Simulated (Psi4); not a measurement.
# UTPSS/def2-SVP run of SiCNCl2 (SMILES N#C[Si](Cl)Cl)

Aim: the vertical doublet–quartet gap of SiCNCl2 at UTPSS/def2-SVP, from 2 runs. 

The calculation is run with Psi4 1.11.

3 further runs of the same task are left out: 3 that didn't finish. Runs told in other sessions of the task aren't counted.

## 1. The molecule

SiCNCl2 has 5 atoms, charge 0, and is taken as a doublet. SMILES: `N#C[Si](Cl)Cl`. The shape is that of a PBE0-D4/def2-TZVP optimisation.

Bond lengths: N1–C2 1.153 Å, C2–Si3 1.837 Å, Si3–Cl4 2.030 Å, Si3–Cl5 2.030 Å. Angles: N1–C2–Si3 173.8°, C2–Si3–Cl4 108.0°, C2–Si3–Cl5 108.0°, Cl4–Si3–Cl5 112.0°.

## 2. Energy and forces at UTPSS/def2-SVP

ccl2nsi.json reads:

```json
{
  "schema_name": "qcschema_input",
  "schema_version": 1,
  "molecule": {
    "schema_name": "qcschema_molecule",
    "schema_version": 2,
    "symbols": ["N", "C", "Si", "Cl", "Cl"],
    "geometry": [2.27069491, -2.49689513, 2.82230597, 1.28463582, -1.34359527, 1.25780171, -0.03741658, 0.34411913, -1.47360843, -3.69044615, -0.75078819, -1.8857577, 0.26664036, 4.10788665, -0.79897621],
    "molecular_charge": 0,
    "molecular_multiplicity": 2,
    "fix_symmetry": "c1",
    "fix_com": true,
    "fix_orientation": true
  },
  "driver": "gradient",
  "model": {
    "method": "tpss",
    "basis": "def2-SVP"
  },
  "keywords": {
    "reference": "uks",
    "puream": true,
    "e_convergence": 1e-09,
    "d_convergence": 1e-08,
    "scf_type": "pk",
    "dft_radial_points": 99,
    "dft_spherical_points": 590,
    "maxiter": 100,
    "scf_properties": ["LOWDIN_CHARGES", "MULLIKEN_CHARGES", "WIBERG_LOWDIN_INDICES"]
  }
}
```

On the command line:

```bash
$ psi4 --qcschema ccl2nsi.json -n 1 --memory 2200MB
```

stdout:

```text
[...]
  Running in c1 symmetry.
[...]
  Nuclear repulsion =  295.386725426403871
[...]
  Multiplicity = 2
[...]
  Nalpha       = 31
  Nbeta        = 30
[...]
    Number of basis functions: 82
[...]
   @UKS iter   1: -1302.16862318681297   -1.15693e-02   7.60984e-03 DIIS/ADIIS
[...]
   @UKS iter  14: -1302.41582126347112   -7.04858e-12   7.65527e-09 DIIS
[...]
   @S^2 Observed:                7.521991482E-01
[...]
  @UKS Final Energy: -1302.41582126347112
   => Energetics <=
    Nuclear Repulsion Energy =            295.3867254264038706
    One-Electron Energy =               -2383.8802058647115700
    Two-Electron Energy =                 875.8767082330419953
    DFT Exchange-Correlation Energy =     -89.7990490582051990
    Empirical Dispersion Energy =           0.0000000000000000
    VV10 Nonlocal Energy =                  0.0000000000000000
    Total Energy =                      -1302.4158212634711163
  UHF NO Occupations:
  HONO-2 :   29  A 1.9998610
  HONO-1 :   30  A 1.9992583
[...]
 Multipole Moments:
 ------------------------------------------------------------------------------------
     Multipole            Electronic (a.u.)      Nuclear  (a.u.)        Total (a.u.)
 ------------------------------------------------------------------------------------
 L = 1.  Multiply by 2.5417464519 to convert [e a0] to [Debye]
 Dipole X            :         34.8458986          -35.1258513           -0.2799527
 Dipole Y            :        -35.9421929           36.3485041            0.4063112
 Dipole Z            :         38.1710165          -38.9680424           -0.7970259
 Magnitude           :                                                    0.9373967
[...]
  Mulliken Charges: (a.u.)
   Center  Symbol    Alpha    Beta     Spin     Total
       1     N     3.54952  3.48523  0.06429 -0.03475
       2     C     3.10996  3.10882  0.00115 -0.21878
       3    SI     7.07957  6.32275  0.75683  0.59768
       4    CL     8.63047  8.54160  0.08887 -0.17207
       5    CL     8.63047  8.54160  0.08887 -0.17208
   Total alpha = 31.00000, Total beta = 30.00000, Total charge = -0.00000
  Lowdin Charges: (a.u.)
   Center  Symbol    Alpha    Beta     Spin     Total
       1     N     3.53700  3.47731  0.05968 -0.01431
[...]
  -Total Gradient:
     Atom            X                  Y                   Z
    ------   -----------------  -----------------  -----------------
       1       -0.020579479196     0.024127985115    -0.032921968853
       2        0.017990281602    -0.020883618835     0.027852122812
       3       -0.009922315710     0.006733217986     0.005992221724
       4        0.013590678498     0.004021222960     0.001569519233
       5       -0.001088808863    -0.013997613911    -0.002461368122
[...]
```

The result, in JSON:

```text
{
 "driver": "gradient",
 "model": {
  "method": "tpss",
  "basis": "def2-SVP"
 },
 "success": true,
 "return_result": [-0.02057947919558506, 0.024127985114589523, -0.03292196885254506, 0.01799028160182342, -0.020883618835224493, 0.027852122812380364, -0.0099223157102169, 0.006733217985745207, 0.005992221723884111, 0.013590678498423492, 0.004021222959858767, 0.0015695192332998362, -0.0010888088629317366, -0.013997613910599144, -0.0024613681215713973],
 "properties": {
  "calcinfo_nbasis": 82,
  "calcinfo_nmo": 82,
  "calcinfo_nalpha": 31,
  "calcinfo_nbeta": 30,
  "calcinfo_natom": 5,
  "nuclear_repulsion_energy": 295.38672542640387,
  "return_energy": -1302.4158212634711,
  "return_gradient": [-0.02057947919558506, 0.024127985114589523, -0.03292196885254506, 0.01799028160182342, -0.020883618835224493, 0.027852122812380364, -0.0099223157102169, 0.006733217985745207, 0.005992221723884111, 0.013590678498423492, 0.004021222959858767, 0.0015695192332998362, -0.0010888088629317366, -0.013997613910599144, -0.0024613681215713973],
  "scf_one_electron_energy": -2383.8802058647116,
  "scf_two_electron_energy": 875.876708233042,
  "scf_xc_energy": -89.7990490582052,
  "scf_dipole_moment": [-0.2799526501932945, 0.40631122510592377, -0.7970259008186744],
  "scf_total_energy": -1302.4158212634711,
  "scf_total_gradient": [-0.02057947919558506, 0.024127985114589523, -0.03292196885254506, 0.01799028160182342, -0.020883618835224493, 0.027852122812380364, -0.0099223157102169, 0.006733217985745207, 0.005992221723884111, 0.013590678498423492, 0.004021222959858767, 0.0015695192332998362, -0.0010888088629317366, -0.013997613910599144, -0.0024613681215713973],
  "scf_iterations": 14
 }
}
```

Run time: 31 s. Hardware: 1 thread of AMD EPYC 9R45 (Zen 5), shared host; peak memory 1.5 GiB.

## 3. The quartet, same level

calc.py reads:

```python
import psi4

psi4.set_memory(2200000000)
psi4.set_num_threads(1)
psi4.core.set_output_file('psi4.out', False)

molecule = psi4.geometry("""
0 4
N      1.201600    -1.321300     1.493500
C      0.679800    -0.711000     0.665600
Si    -0.019800     0.182100    -0.779800
Cl    -1.952900    -0.397300    -0.997900
Cl     0.141100     2.173800    -0.422800
symmetry c1
no_reorient
no_com
""")

psi4.set_options({
    'basis': 'def2-SVP',
    'reference': 'uks',
    'puream': True,
    'e_convergence': 1e-09,
    'd_convergence': 1e-08,
    'scf_type': 'pk',
    'dft_radial_points': 99,
    'dft_spherical_points': 590,
    'maxiter': 100,
})

e, wfn = psi4.gradient('tpss', molecule=molecule, return_wfn=True)
psi4.oeprop(wfn, 'MULLIKEN_CHARGES', 'WIBERG_LOWDIN_INDICES', 'MAYER_INDICES')
print('gradient / Eh bohr^-1')
print(e.np.round(6))
print(f'energy = {wfn.energy():.10f} Eh')
for k, v in sorted(psi4.core.scalar_variables().items()):
    print(f'{k:45s} {v:18.10f}')
```

On the command line:

```bash
$ python calc.py
```

psi4.out:

```text
[...]
  Running in c1 symmetry.
[...]
  Nuclear repulsion =  295.386725315522369
[...]
  Multiplicity = 4
[...]
  Nalpha       = 32
  Nbeta        = 29
[...]
    Number of basis functions: 82
[...]
   @UKS iter   1: -1301.51685347737453    6.40200e-01   1.14210e-02 ADIIS/DIIS
[...]
   @UKS iter  17: -1302.20214948713647   -1.59162e-12   4.74035e-09 DIIS
[...]
   @S^2 Observed:                3.755573132E+00
[...]
  @UKS Final Energy: -1302.20214948713647
   => Energetics <=
    Nuclear Repulsion Energy =            295.3867253155223693
    One-Electron Energy =               -2383.7102214303799883
    Two-Electron Energy =                 875.9576073633684246
    DFT Exchange-Correlation Energy =     -89.8362607356469880
    Empirical Dispersion Energy =           0.0000000000000000
    VV10 Nonlocal Energy =                  0.0000000000000000
    Total Energy =                      -1302.2021494871364666
  UHF NO Occupations:
  HONO-2 :   30  A 1.0000000
  HONO-1 :   31  A 1.0000000
[...]
 Multipole Moments:
 ------------------------------------------------------------------------------------
     Multipole            Electronic (a.u.)      Nuclear  (a.u.)        Total (a.u.)
 ------------------------------------------------------------------------------------
 L = 1.  Multiply by 2.5417464519 to convert [e a0] to [Debye]
 Dipole X            :         34.8801421          -35.1258513           -0.2457091
 Dipole Y            :        -36.0263437           36.3485041            0.3221604
 Dipole Z            :         38.4227073          -38.9680424           -0.5453351
 Magnitude           :                                                    0.6793752
[...]
  -Total Gradient:
     Atom            X                  Y                   Z
    ------   -----------------  -----------------  -----------------
       1       -0.125872399819     0.147988442273    -0.203132154997
       2        0.128925593660    -0.153862993055     0.218256567688
       3       -0.037254927952     0.034227904507    -0.017387353627
       4        0.028881937831     0.000290361811     0.004383680120
       5        0.005310258012    -0.028642455108    -0.002091332436
[...]
  Mulliken Charges: (a.u.)
   Center  Symbol    Alpha    Beta     Spin     Total
       1     N     3.96738  3.04526  0.92212 -0.01264
       2     C     3.46161  2.71293  0.74868 -0.17453
       3    SI     7.23954  6.28412  0.95541  0.47634
       4    CL     8.66574  8.47884  0.18690 -0.14458
       5    CL     8.66574  8.47884  0.18689 -0.14458
   Total alpha = 32.00000, Total beta = 29.00000, Total charge =  0.00000
  Mayer Bond Indices:
  Total Bond Index:
[...]
```

Standard output:

```text
gradient / Eh bohr^-1
[[-0.125872  0.147988 -0.203132]
 [ 0.128926 -0.153863  0.218257]
 [-0.037255  0.034228 -0.017387]
 [ 0.028882  0.00029   0.004384]
 [ 0.00531  -0.028642 -0.002091]]
energy = -1302.2021494871 Eh
CURRENT ENERGY                                  -1302.2021494871
CURRENT REFERENCE ENERGY                        -1302.2021494871
DD SOLVATION ENERGY                                 0.0000000000
DFT FUNCTIONAL TOTAL ENERGY                     -1302.2021494871
DFT TOTAL ENERGY                                -1302.2021494871
DFT VV10 ENERGY                                     0.0000000000
DFT XC ENERGY                                     -89.8362607356
GRID ELECTRONS ALPHA                               32.0000006501
GRID ELECTRONS BETA                                29.0000006947
GRID ELECTRONS TOTAL                               61.0000013448
NUCLEAR REPULSION ENERGY                          295.3867253155
ONE-ELECTRON ENERGY                             -2383.7102214304
PCM POLARIZATION ENERGY                             0.0000000000
PE ENERGY                                           0.0000000000
SCF ITERATION ENERGY                            -1302.2021494871
SCF ITERATIONS                                     17.0000000000
SCF TOTAL ENERGY                                -1302.2021494871
TWO-ELECTRON ENERGY                               875.9576073634
XC GRID RADIAL POINTS                              99.0000000000
XC GRID SPHERICAL POINTS                          590.0000000000
XC GRID TOTAL POINTS                           273261.0000000000
```

It took 35 s on 1 thread of AMD EPYC 9R45 (Zen 5), shared host; peak memory 1.5 GiB.

## 4. Outcome

At UTPSS/def2-SVP:

| quantity | value |
| --- | --- |
| doublet: total energy | -1302.41582 Eh |
| doublet: dipole moment | 2.38 D |
| doublet: HOMO energy (highest over α and β) | -6.36 eV |
| doublet: LUMO energy (lowest over α and β) | -4.55 eV |
| doublet: ⟨S²⟩ | 0.752 |
| doublet: largest force on an atom | 2.351 eV/Å |
| quartet: total energy | -1302.20215 Eh |
| quartet: dipole moment | 1.73 D |
| quartet: HOMO energy (highest over α and β) | -3.22 eV |
| quartet: ⟨S²⟩ | 3.756 |
| quartet: largest force on an atom | 15.248 eV/Å |
| vertical energy of the quartet above the doublet | 5.814 eV |

**Reading.** At this shape the quartet lies 5.81 eV (134 kcal/mol) above the doublet. The largest force (doublet) is 2.35 eV/Å: the shape isn't a stationary point for this species at this level. Mulliken charges (doublet) run from -0.22 on C2 to +0.60 on Si3; they depend strongly on the basis. With no_com the log's rotational constants are taken about the origin, not the centre of mass, so they aren't the molecule's. Mulliken charges (quartet) run from -0.17 on C2 to +0.48 on Si3.
